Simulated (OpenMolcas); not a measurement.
# Tm³⁺ with 8 ligands (fluoride): CASSCF levels and susceptibility

Aim: the ligand-field states of Tm³⁺ in this surrounding, its lowest levels with spin-orbit coupling and its magnetic susceptibility.

The numbers are computed with OpenMolcas 26.06 (state-averaged CASSCF, spin-orbit coupling by RASSI with atomic mean-field integrals), except any that are marked as measured or tabulated.

1 further run of the same task is left out (set aside as unsound or not needed).

### 1 The atom as given

```
Species                           : Tm³⁺ (thulium, Z = 69, 66 electrons)
Basis                             : ANO-RCC-VDZP [7s6p4d2f1g], 180 functions with the ligands
Scalar Hamiltonian                : DKH2, point nucleus
Inactive shells                   : 1s 2s 2p 3s 3p 3d 4s 4p 4d 5s 5p of the metal, and all ligand shells
Active space                      : 12 electrons in 7 orbitals (4f)
Some configurations of this space : 4f12
Orbitals                          : optimised for the highest spin of each parity, averaged over all roots
```

The outer shells:

4f12
```
4f [↑↓][↑↓][↑↓][↑↓][↑↓][↑ ][↑ ]
```

Tm³⁺ is taken with 8 ligands (fluoride) in cube coordination (Oh) at 2.3 Å. A charge of +0.625 e stands 2.4 Å behind each ligand. Ligand basis ANO-RCC-VDZP. The distances are assumed, not relaxed.

```xyz
9

Tm    0.0000    0.0000    0.0000
F     1.3279    1.3279    1.3279
F     1.3279    1.3279   -1.3279
F     1.3279   -1.3279    1.3279
F     1.3279   -1.3279   -1.3279
F    -1.3279    1.3279    1.3279
F    -1.3279    1.3279   -1.3279
F    -1.3279   -1.3279    1.3279
F    -1.3279   -1.3279   -1.3279
```

The work runs as a chain of OpenMolcas steps in one folder; each step below is one input file. Labels, J, g values, rates, χT and fits are worked out afterwards by a script from the matrices that RASSI stores. The input lists half of the charges; inversion (Group=XYZ) makes the rest.

### 2 GATEWAY and SEWARD: basis and integrals

Input file a.inp:

```
&GATEWAY
Coord
9

Tm 0.0 0.0 0.0
F 1.327906 1.327906 1.327906
F 1.327906 1.327906 -1.327906
F 1.327906 -1.327906 1.327906
F 1.327906 -1.327906 -1.327906
F -1.327906 1.327906 1.327906
F -1.327906 1.327906 -1.327906
F -1.327906 -1.327906 1.327906
F -1.327906 -1.327906 -1.327906
Basis=Tm.ANO-RCC-VDZP,F.ANO-RCC-VDZP
Group=XYZ
NoMove
AngMom=0.0 0.0 0.0
AMFI
RICD
XField
4 Angstrom 0
2.713547 2.713547 2.713547 0.625000
2.713547 2.713547 -2.713547 0.625000
2.713547 -2.713547 2.713547 0.625000
2.713547 -2.713547 -2.713547 0.625000
&SEWARD
```

Launch:

```sh
OMP_NUM_THREADS=1 MOLCAS_MEM=2457 MOLCAS_PROJECT=a pymolcas a.inp > a.log
```

The log of the run:

```text
Basis set label: TM.ANO-RCC...7S6P4D2F1G.

      Electronic valence basis set:
      ------------------
      Associated Effective Charge  69.000000 au
      Associated Actual Charge     69.000000 au
      Nuclear Model: Point charge

      Shell  nPrim  nBasis  Cartesian Spherical Contaminant
         s      25       7        X
         p      22       6        X
         d      15       4                 X
         f      11       2                 X
         g       4       1                 X
                  Relativistic Douglas-Kroll-Hess integrals:
                    - DKH order of Hamiltonian: 2
                    - DKH order of Properties : 0
                  Atomic mean-field integrals
```

### 3 Reference wave functions, triplets of even parity, 21 roots

Input file a.inp:

```
&RASSCF
FileOrb=start.orb
Symmetry=1
Spin=3
nActEl=12 0 0
Inactive=35 32
Ras2=0 7
CIRoot=21 21 1
SDav=21
CIMx=300
Iter=150 100
PrWF=0.3
OrbListing=Nothing
MaxOrb=0
LevShft=1.0
>>> COPY $Project.JobIph JOB001
```

Launch:

```sh
OMP_NUM_THREADS=1 MOLCAS_MEM=2457 MOLCAS_PROJECT=a pymolcas a.inp > a.log
```

start.orb holds start orbitals that the driver prepared beforehand, or those of the step before.

The log of the run (excerpt; [...] marks lines left out):

```text
[...]
      Number of active orbitals                  7
[...]
      Spin quantum number                      1.0
[...]
      Active orbitals                            0   7
[...]
      Number of CSFs                            21
      Number of root(s) required                21
[...]
      Convergence after 16 iterations
[...]
      Natural orbitals and occupation numbers for root  1
      sym 2:   1.298567   1.298567   1.850716   2.000000   1.850716   1.850716   1.850716
      Natural orbitals and occupation numbers for root  2
      sym 2:   2.000000   1.298567   1.298567   1.850716   1.850716   1.850716   1.850716
      Natural orbitals and occupation numbers for root  3
      sym 2:   1.850716   1.298567   1.850716   1.298567   1.850716   2.000000   1.850716
::    RASSCF root number  1 Total energy: -14353.37532047
::    RASSCF root number  2 Total energy: -14353.37532047
::    RASSCF root number  3 Total energy: -14353.37532047
[...]
::    RASSCF root number 18 Total energy: -14353.33746428
::    RASSCF root number 19 Total energy: -14353.20569763
::    RASSCF root number 20 Total energy: -14353.20569763
::    RASSCF root number 21 Total energy: -14353.20569763
```

### 4 CASSCF: singlets of even parity, 28 roots

Input file a.inp:

```
&RASSCF
FileOrb=start.orb
Symmetry=1
Spin=1
nActEl=12 0 0
Inactive=35 32
Ras2=0 7
CIRoot=28 28 1
SDav=28
CIMx=300
Iter=150 100
PrWF=0.3
OrbListing=Nothing
MaxOrb=0
CIOnly
LevShft=1.0
>>> COPY $Project.JobIph JOB002
```

The log of the run (excerpt; [...] marks lines left out):

```text
[...]
      Number of active orbitals                  7
[...]
      Spin quantum number                      0.0
[...]
      Active orbitals                            0   7
[...]
      Number of CSFs                            28
      Number of root(s) required                28
[...]
      Natural orbitals and occupation numbers for root  1
      sym 2:   1.735767   0.874440   1.735767   1.735767   1.972752   1.972752   1.972752
      Natural orbitals and occupation numbers for root  2
      sym 2:   1.734201   1.532795   1.734201   2.000000   1.733004   1.532795   1.733004
      Natural orbitals and occupation numbers for root  3
      sym 2:   1.733404   1.267787   1.267787   1.998809   2.000000   1.733404   1.998809
::    RASSCF root number  1 Total energy: -14353.33571228
::    RASSCF root number  2 Total energy: -14353.33378779
::    RASSCF root number  3 Total energy: -14353.33378779
[...]
::    RASSCF root number 25 Total energy: -14353.21924961
::    RASSCF root number 26 Total energy: -14353.21924961
::    RASSCF root number 27 Total energy: -14353.21924752
::    RASSCF root number 28 Total energy: -14352.99894581
```

CIOnly: the orbitals of an earlier block are kept, and only the CI is solved.

### 5 RASSI: spin-orbit coupling between the states

Input file a.inp:

```
&RASSI
NrOfJobIphs=2 21 27
1 2 3 4 5 6 7 8 9 10 11 12 13 14 15 16 17 18 19 20 21
1 2 3 4 5 6 7 8 9 10 11 12 13 14 15 16 17 18 19 20 21 22 23 24 25 26 27
IphNames
JOB001
JOB002
EJob
SpinOrbit
DIPRint=1.0
SOCoupling=1000.0
Subsets=2
Property=9
'ANGMOM' 1 'ANGMOM' 2 'ANGMOM' 3 'MLTPL  1' 1 'MLTPL  1' 2 'MLTPL  1' 3
'AMFI' 1 'AMFI' 2 'AMFI' 3
SOProperty=3
'ANGMOM' 1 'ANGMOM' 2 'ANGMOM' 3
```

Launch:

```sh
OMP_NUM_THREADS=1 MOLCAS_MEM=2457 MOLCAS_PROJECT=a pymolcas a.inp > a.log
```

The log of the run (excerpt; [...] marks lines left out):

```text
SPIN-FREE ENERGIES:
  (Shifted by EMIN (a.u.) =     -14353.3753204714)
 SF State       Relative EMIN(au)   Rel lowest level(eV)    D:o, cm**(-1)
     1             0.0000000000        0.0000000000              0.0000
     2             0.0000000000        0.0000000000              0.0000
     3             0.0000000000        0.0000000000              0.0000
     4             0.0008371956        0.0227812540            183.7432
     5             0.0008371956        0.0227812540            183.7432
     6             0.0008371956        0.0227812540            183.7432
     7             0.0019519237        0.0531145490            428.3977
     8             0.0019519237        0.0531145490            428.3977
     9             0.0019519237        0.0531145490            428.3977
    10             0.0019543105        0.0531794970            428.9216
[...]
Eigenvalues of complex Hamiltonian:
   -----------------------------------
  (Shifted by EMIN (a.u.) =     -14353.3753204714)
 SO State       Relative EMIN(au)   Rel lowest level(eV)    D:o, cm**(-1)
     1            -0.0319207875        0.0000000000              0.0000
     2            -0.0315367768        0.0104494636             84.2806
     3            -0.0315367768        0.0104494630             84.2806
     4            -0.0315367769        0.0104494627             84.2806
     5            -0.0312354950        0.0186477601            150.4043
     6            -0.0312354950        0.0186477606            150.4043
     7            -0.0303742516        0.0420833860            339.4254
     8            -0.0303742516        0.0420833870            339.4254
     9            -0.0303742516        0.0420833873            339.4254
    10            -0.0302464753        0.0455603574            367.4691
    11            -0.0301695305        0.0476541302            384.3565
[...]
```

These steps: 31 s of run time, 1 thread of Arm Neoverse V2, shared host.

States without spin-orbit coupling:

```tsv
state	degeneracy	E (cm-1)	free-ion L (%)
3T2	3	0	H (100)
3T1	3	184	H (100)
3T1	3	428	H (100)
3E	2	429	H (100)
3T2	3	8148	F (100)
3T1	3	8171	F (100)
3A2	1	8308	F (100)
1A1	1	8693	G (100)
1T1	3	9115	G (100)
1E	2	9417	G (100)
1T2	3	9451	G (100)
1T2	3	28047	D (100)
1E	2	28326	D (100)
1A1	1	33908	I (100)
1T1	3	33947	I (100)
1T2	3	33990	I (100)
singlet	5	34254	I (100)
1A2	1	34254	I (100)
3T1	3	37228	P (100)
```

With spin-orbit coupling:

| E (cm-1) | Degeneracy | Label | 2S+1 | J | abs mJ (%) |
| --- | --- | --- | --- | --- | --- |
| 0.0 | 1 | A2 | 3 | 6.01 | 2 (69) |
| 84.3 | 3 | T2 | 3 | 6.01 | 1 (43) |
| 150.4 | 2 | E | 3 | 6.01 | 0 (44) |
| 339.4 | 3 | T1 | 3 | 6.01 | 4 (33) |
| 367.5 | 1 | A1 | 3 | 6.01 | 4 (87) |
| 384.4 | 3 | T2 | 3 | 6.01 | 5 (43) |
| 6655 | 1 | A1 | 3 | 4.01 | 0 (58) |
| 6863 | 3 | T1 | 3 | 4.02 | 1 (58) |
| 7047 | 2 | E | 3 | 4.01 | 2 (50) |
| 7082 | 3 | T2 | 3 | 4.01 | 3 (58) |
| 8506 | 3 | T2 | 3 | 5.01 | 2 (33) |
| 8562 | 3 | T1 | 3 | 5.00 | 5 (35) |
| 8693 | 2 | E | 3 | 5.01 | 2 (50) |
| 8700 | 3 | T1 | 3 | 5.01 | 3 (53) |
| 13404 | 2 | E | 3 | 4.01 | 2 (50) |
| 13521 | 3 | T1 | 3 | 4.01 | 1 (58) |
| 13681 | 3 | T2 | 3 | 4.01 | 3 (58) |
| 13702 | 1 | A1 | 3 | 4.01 | 0 (58) |
| 16505 | 1 | A2 | 3 | 3.01 | 2 (100) |
| 16508 | 3 | T1 | 3 | 3.01 | 3 (42) |
| 16570 | 3 | T2 | 3 | 3.01 | 1 (42) |
| 17834 | 3 | T2 | 3 | 2.01 | 1 (67) |
| 17882 | 2 | E | 3 | 2.01 | 2 (50) |
| 21809 | 1 | A1 | 1 | 4.01 | 0 (58) |

Powder χT (cm³ K/mol): 0.23 at 2 K, 0.57 at 5 K, 1.14 at 10 K, 2.26 at 20 K, 4.75 at 50 K, 6.09 at 100 K, 6.54 at 150 K, 6.75 at 200 K, 6.87 at 250 K, 6.94 at 300 K.

The orbitals of the open shell are 100 to 100 % metal; the Mulliken charge of the metal is +2.56 e.

Stevens parameters of the J = 6 multiplet, 384 cm⁻¹ wide (cm⁻¹): B40 = -1.911e-02, B44 = -9.565e-02, B60 = -1.249e-04, B64 = 2.620e-03.

### 6 Results

| quantity | value |
| --- | --- |
| method | CASSCF |
| spin-free ground state | 3T2, 3-fold in its orbital part |
| first state of the same spin within the active space | 3T1 at 184 cm⁻¹ |
| lowest level | 1-fold A2 |
| next level | 84.3 cm⁻¹ |
| χT at 300 K | 6.94 cm³ K/mol |
| effective moment at 300 K | 7.45 μB |

The spin-free ground state (3T2) comes to 100 % from free-ion H terms and keeps the highest spin of the shell. The singlets rest on orbitals optimised for another spin in at least one step, which raises them against the optimised states. Not all states of the active space went into the spin-orbit step. Spin-orbit splittings of 6p shells come out too small at this level.
